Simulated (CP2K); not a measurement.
# CH5AlBBrO (SMILES BC(Br)[O][AlH2]): GFN2-xTB

Aim: the energy difference between two shapes of CH5AlBBrO at GFN2-xTB, from 2 runs. 

The calculation is run with CP2K 2026.2.

9 further runs of the same task are left out: 3 that didn't finish, 6 set aside as unsound or not needed.

### Step 1. The system as given

The species is CH5AlBBrO (10 atoms), meant as a singlet with charge 0. As SMILES, `BC(Br)[O][AlH2]`. Geometry: a rough force-field guess. This is one conformer, not always the lowest.

Bond lengths: B1–C2 1.592 Å, C2–Br3 1.929 Å, C2–O4 1.465 Å, O4–Al5 1.872 Å, B1–H6 1.226 Å, B1–H7 1.158 Å, C2–H8 1.082 Å, Al5–H9 1.596 Å, Al5–H10 1.566 Å. Some angles: B1–C2–Br3 106.0°, B1–C2–O4 108.6°, Br3–C2–O4 109.1°, C2–O4–Al5 109.1°, B1–C2–H8 110.4°, Br3–C2–H8 109.5°, O4–C2–H8 113.0°, C2–B1–H6 116.6°, C2–B1–H7 122.4°, O4–Al5–H9 119.2°.

### Step 2. Energy and forces at GFN2-xTB

Contents of calc.inp:

```
&FORCE_EVAL
  METHOD QUICKSTEP
  &DFT
    &QS
      METHOD XTB
      EPS_DEFAULT 1.0E-10
      &XTB
        GFN_TYPE TBLITE
        &TBLITE
          METHOD GFN2
        &END TBLITE
        CHECK_ATOMIC_CHARGES F
      &END XTB
    &END QS
    &POISSON
      PERIODIC NONE
      POISSON_SOLVER ANALYTIC
    &END POISSON
    &SCF
      SCF_GUESS ATOMIC
      EPS_SCF 1.0E-06
      MAX_SCF 150
      ADDED_MOS 4
      &DIAGONALIZATION
        ALGORITHM STANDARD
      &END DIAGONALIZATION
      &MIXING
        METHOD DIRECT_P_MIXING
        ALPHA 0.4
      &END MIXING
    &END SCF
    &PRINT
      &MOMENTS
        PERIODIC F
        REFERENCE COM
        MAX_MOMENT 1
      &END MOMENTS
      &MO ON
        ENERGIES T
        OCCUPATION_NUMBERS T
        NDIGITS 6
        &EACH
          QS_SCF 0
        &END EACH
        ADD_LAST NUMERIC
      &END MO
      &HIRSHFELD OFF
      &END HIRSHFELD
    &END PRINT
  &END DFT
  &SUBSYS
    &CELL
      ABC 13.3 14.4 15.4
      PERIODIC NONE
    &END CELL
    &COORD
      B      6.197500     6.447300     9.584250
      C      6.495100     6.597000     8.027150
      Br     7.428000     4.991200     7.506850
      O      7.377100     7.749600     7.829850
      Al     7.241100     8.327700     6.054150
      H      5.022500     6.521300     9.927650
      H      7.041300     6.410300    10.376450
      H      5.569400     6.673400     7.472550
      H      6.131600     9.408800     5.669950
      H      8.277500     7.764300     5.023550
    &END COORD
  &END SUBSYS
  &PRINT
    &FORCES ON
    &END FORCES
  &END PRINT
&END FORCE_EVAL
&GLOBAL
  PROJECT calc
  RUN_TYPE ENERGY_FORCE
  PRINT_LEVEL MEDIUM
&END GLOBAL
```

Launch:

```bash
OMP_NUM_THREADS=1 cp2k.psmp -i calc.inp > calc.out 2>&1
```

What it wrote:

```text
CP2K| version string:                                       CP2K version 2026.2
[...]
 GLOBAL| Method name                                                        CP2K
[...]
 GLOBAL| Run type                                                   ENERGY_FORCE
[...]
                             - Atoms:                                         10
[...]
                             - Spherical basis functions:                     35
[...]
 Number of electrons:                                                         28
[...]
  *** SCF run converged in    21 steps ***
[...]
  Fermi energy:                                                -0.34073507838225
[...]
 TB_DIPOLE| Moment [Debye]         -1.33427266       0.13148893       0.08311785
 TB_DIPOLE| Derivative [a.u.]       0.00000000       0.00000000       0.00000000
[...]
 ENERGY| Total FORCE_EVAL ( QS ) energy [hartree]            -15.156315885677760
 FORCES| Atomic forces [hartree/bohr]
 FORCES|   Atom     x               y               z               |f|
 FORCES|      1 -2.45729322E-02  7.47695337E-03  4.89845238E-03   2.61482057E-02
 FORCES|      2  2.04979878E-02  2.84524595E-02  2.63494245E-02   4.38634487E-02
 FORCES|      3 -2.31714145E-04 -6.40902504E-03 -6.82264249E-03   9.36363947E-03
 FORCES|      4 -2.90468170E-02 -9.81706764E-03 -4.90426647E-02   5.78383554E-02
 FORCES|      5  9.21029473E-03 -3.25555198E-03  3.64272670E-02   3.77143730E-02
 FORCES|      6  2.16883794E-02 -4.77748608E-03 -5.32152982E-03   2.28370062E-02
 FORCES|      7  3.40420596E-03 -1.41627235E-03 -9.39848189E-04   3.80496520E-03
 FORCES|      8 -9.20755005E-04 -9.54042724E-04 -1.40146962E-02   1.40772759E-02
 FORCES|      9  6.98572705E-03 -1.13431066E-02  3.60577601E-03   1.38010170E-02
 FORCES|     10 -7.01437661E-03  2.04313957E-03  4.86046139E-03   8.77496344E-03
 FORCES| Sum    -4.77048956E-17  5.63785130E-18  2.86229374E-17
 FORCES| Total atomic force                                       5.59179307E-17
[...]
```

It took 1.1 s on 1 thread of Intel Xeon 6975P-C (Granite Rapids), shared host; peak memory 0.19 GiB.

### Step 3. The distorted shape at the same level

Contents of molecule.inp:

```
&GLOBAL
  PROJECT_NAME molecule
  RUN_TYPE ENERGY_FORCE
  PRINT_LEVEL MEDIUM
&END GLOBAL

&FORCE_EVAL
  METHOD QUICKSTEP
  &DFT
    CHARGE 0
    MULTIPLICITY 1
    &QS
      METHOD XTB
      EPS_DEFAULT 1.0E-10
      &XTB
        GFN_TYPE TBLITE
        &TBLITE
          METHOD GFN2
        &END TBLITE
        CHECK_ATOMIC_CHARGES F
      &END XTB
    &END QS
    ! no periodic images
    &POISSON
      PERIODIC NONE
      POISSON_SOLVER ANALYTIC
    &END POISSON
    &SCF
      SCF_GUESS ATOMIC
      EPS_SCF 1.0E-06
      MAX_SCF 150
      ADDED_MOS 4
      &DIAGONALIZATION
        ALGORITHM STANDARD
      &END DIAGONALIZATION
      &MIXING
        METHOD DIRECT_P_MIXING
        ALPHA 0.4
      &END MIXING
    &END SCF
    ! extra output
    &PRINT
      &MOMENTS
        PERIODIC F
        REFERENCE COM
        MAX_MOMENT 1
      &END MOMENTS
      &MO ON
        ENERGIES T
        OCCUPATION_NUMBERS T
        NDIGITS 6
        &EACH
          QS_SCF 0
        &END EACH
        ADD_LAST NUMERIC
      &END MO
      &HIRSHFELD OFF
      &END HIRSHFELD
    &END PRINT
  &END DFT
  &SUBSYS
    &CELL
      ABC [angstrom] 13.2 14.4 15.4
      PERIODIC NONE
    &END CELL
    &COORD
      B      6.108840     6.440347     9.555227
      C      6.418190     6.614315     8.037241
      Br     7.333092     4.990970     7.511443
      O      7.306141     7.760092     7.817377
      Al     7.207048     8.363036     6.051519
      H      4.977770     6.498551     9.935815
      H      6.957339     6.429959    10.378096
      H      5.502650     6.700435     7.473653
      H      6.023833     9.409030     5.649732
      H      8.222230     7.725846     5.021904
    &END COORD
  &END SUBSYS
  ! extra output
  &PRINT
    &FORCES ON
    &END FORCES
  &END PRINT
&END FORCE_EVAL
```

Launch:

```bash
OMP_NUM_THREADS=1 cp2k.psmp -i molecule.inp > molecule.out 2>&1
```

What it wrote:

```text
CP2K| version string:                                       CP2K version 2026.2
[...]
 GLOBAL| Method name                                                        CP2K
[...]
 GLOBAL| Run type                                                   ENERGY_FORCE
[...]
                             - Atoms:                                         10
[...]
                             - Spherical basis functions:                     35
[...]
 Number of electrons:                                                         28
[...]
  *** SCF run converged in    21 steps ***
[...]
  Fermi energy:                                                -0.33910907305702
[...]
 TB_DIPOLE| Moment [Debye]         -1.24295851       0.24701117      -0.05342302
 TB_DIPOLE| Derivative [a.u.]       0.00000000       0.00000000       0.00000000
[...]
 ENERGY| Total FORCE_EVAL ( QS ) energy [hartree]            -15.157184186703436
 FORCES| Atomic forces [hartree/bohr]
 FORCES|   Atom     x               y               z               |f|
 FORCES|      1 -6.68766865E-03  6.91453175E-03  2.63223751E-02   2.80250440E-02
 FORCES|      2  2.29228379E-02  3.05558988E-02  1.08861408E-02   3.97193594E-02
 FORCES|      3 -9.71990346E-04 -5.04189789E-03 -5.46748124E-03   7.50059003E-03
 FORCES|      4 -2.75433995E-02 -9.77803953E-03 -4.70785606E-02   5.54133538E-02
 FORCES|      5  2.87603696E-03 -6.96018029E-03  3.44288722E-02   3.52429134E-02
 FORCES|      6  9.63854918E-03 -5.03764745E-03 -5.72957015E-03   1.22925789E-02
 FORCES|      7 -2.24034388E-03 -1.76944986E-03 -8.65373393E-03   9.11247521E-03
 FORCES|      8 -2.48779759E-03 -1.24708267E-03 -1.54483424E-02   1.56969944E-02
 FORCES|      9  1.22363323E-02 -1.28014747E-02  4.55987942E-03   1.82865547E-02
 FORCES|     10 -7.74255633E-03  5.16534181E-03  6.18042076E-03   1.11725349E-02
 FORCES| Sum     9.45424294E-17 -1.67400815E-16  1.21430643E-17
 FORCES| Total atomic force                                       1.92636336E-16
[...]
```

Wall time 1.1 s (1 thread of Intel Xeon 6975P-C (Granite Rapids), shared host); peak memory 0.18 GiB.

### Step 4. Summary of results

At GFN2-xTB:

| quantity | value |
| --- | --- |
| first shape: total energy | -15.15632 Eh |
| first shape: dipole moment (from atomic charges alone) | 1.34 D |
| first shape: HOMO energy | -11.30 eV |
| first shape: LUMO energy | -8.38 eV |
| first shape: HOMO–LUMO gap | 2.92 eV |
| first shape: largest force on an atom | 2.974 eV/Å |
| distorted shape: total energy | -15.15718 Eh |
| distorted shape: dipole moment (from atomic charges alone) | 1.27 D |
| distorted shape: HOMO energy | -11.33 eV |
| distorted shape: LUMO energy | -8.33 eV |
| distorted shape: HOMO–LUMO gap | 3.00 eV |
| distorted shape: largest force on an atom | 2.849 eV/Å |
| energy change with the atoms displaced | -0.024 eV |

With the atoms displaced the energy falls by 0.02 eV (2.3 kJ/mol). The first shape isn't relaxed at this level, so the change isn't measured from a minimum. The largest force (first shape) is 2.97 eV/Å: the shape isn't a stationary point for this species at this level. The dipole (first shape) comes from point charges on the atoms alone, without atomic dipoles, so it is partial. The dipole (distorted shape) comes from point charges on the atoms alone, without atomic dipoles, so it is partial.
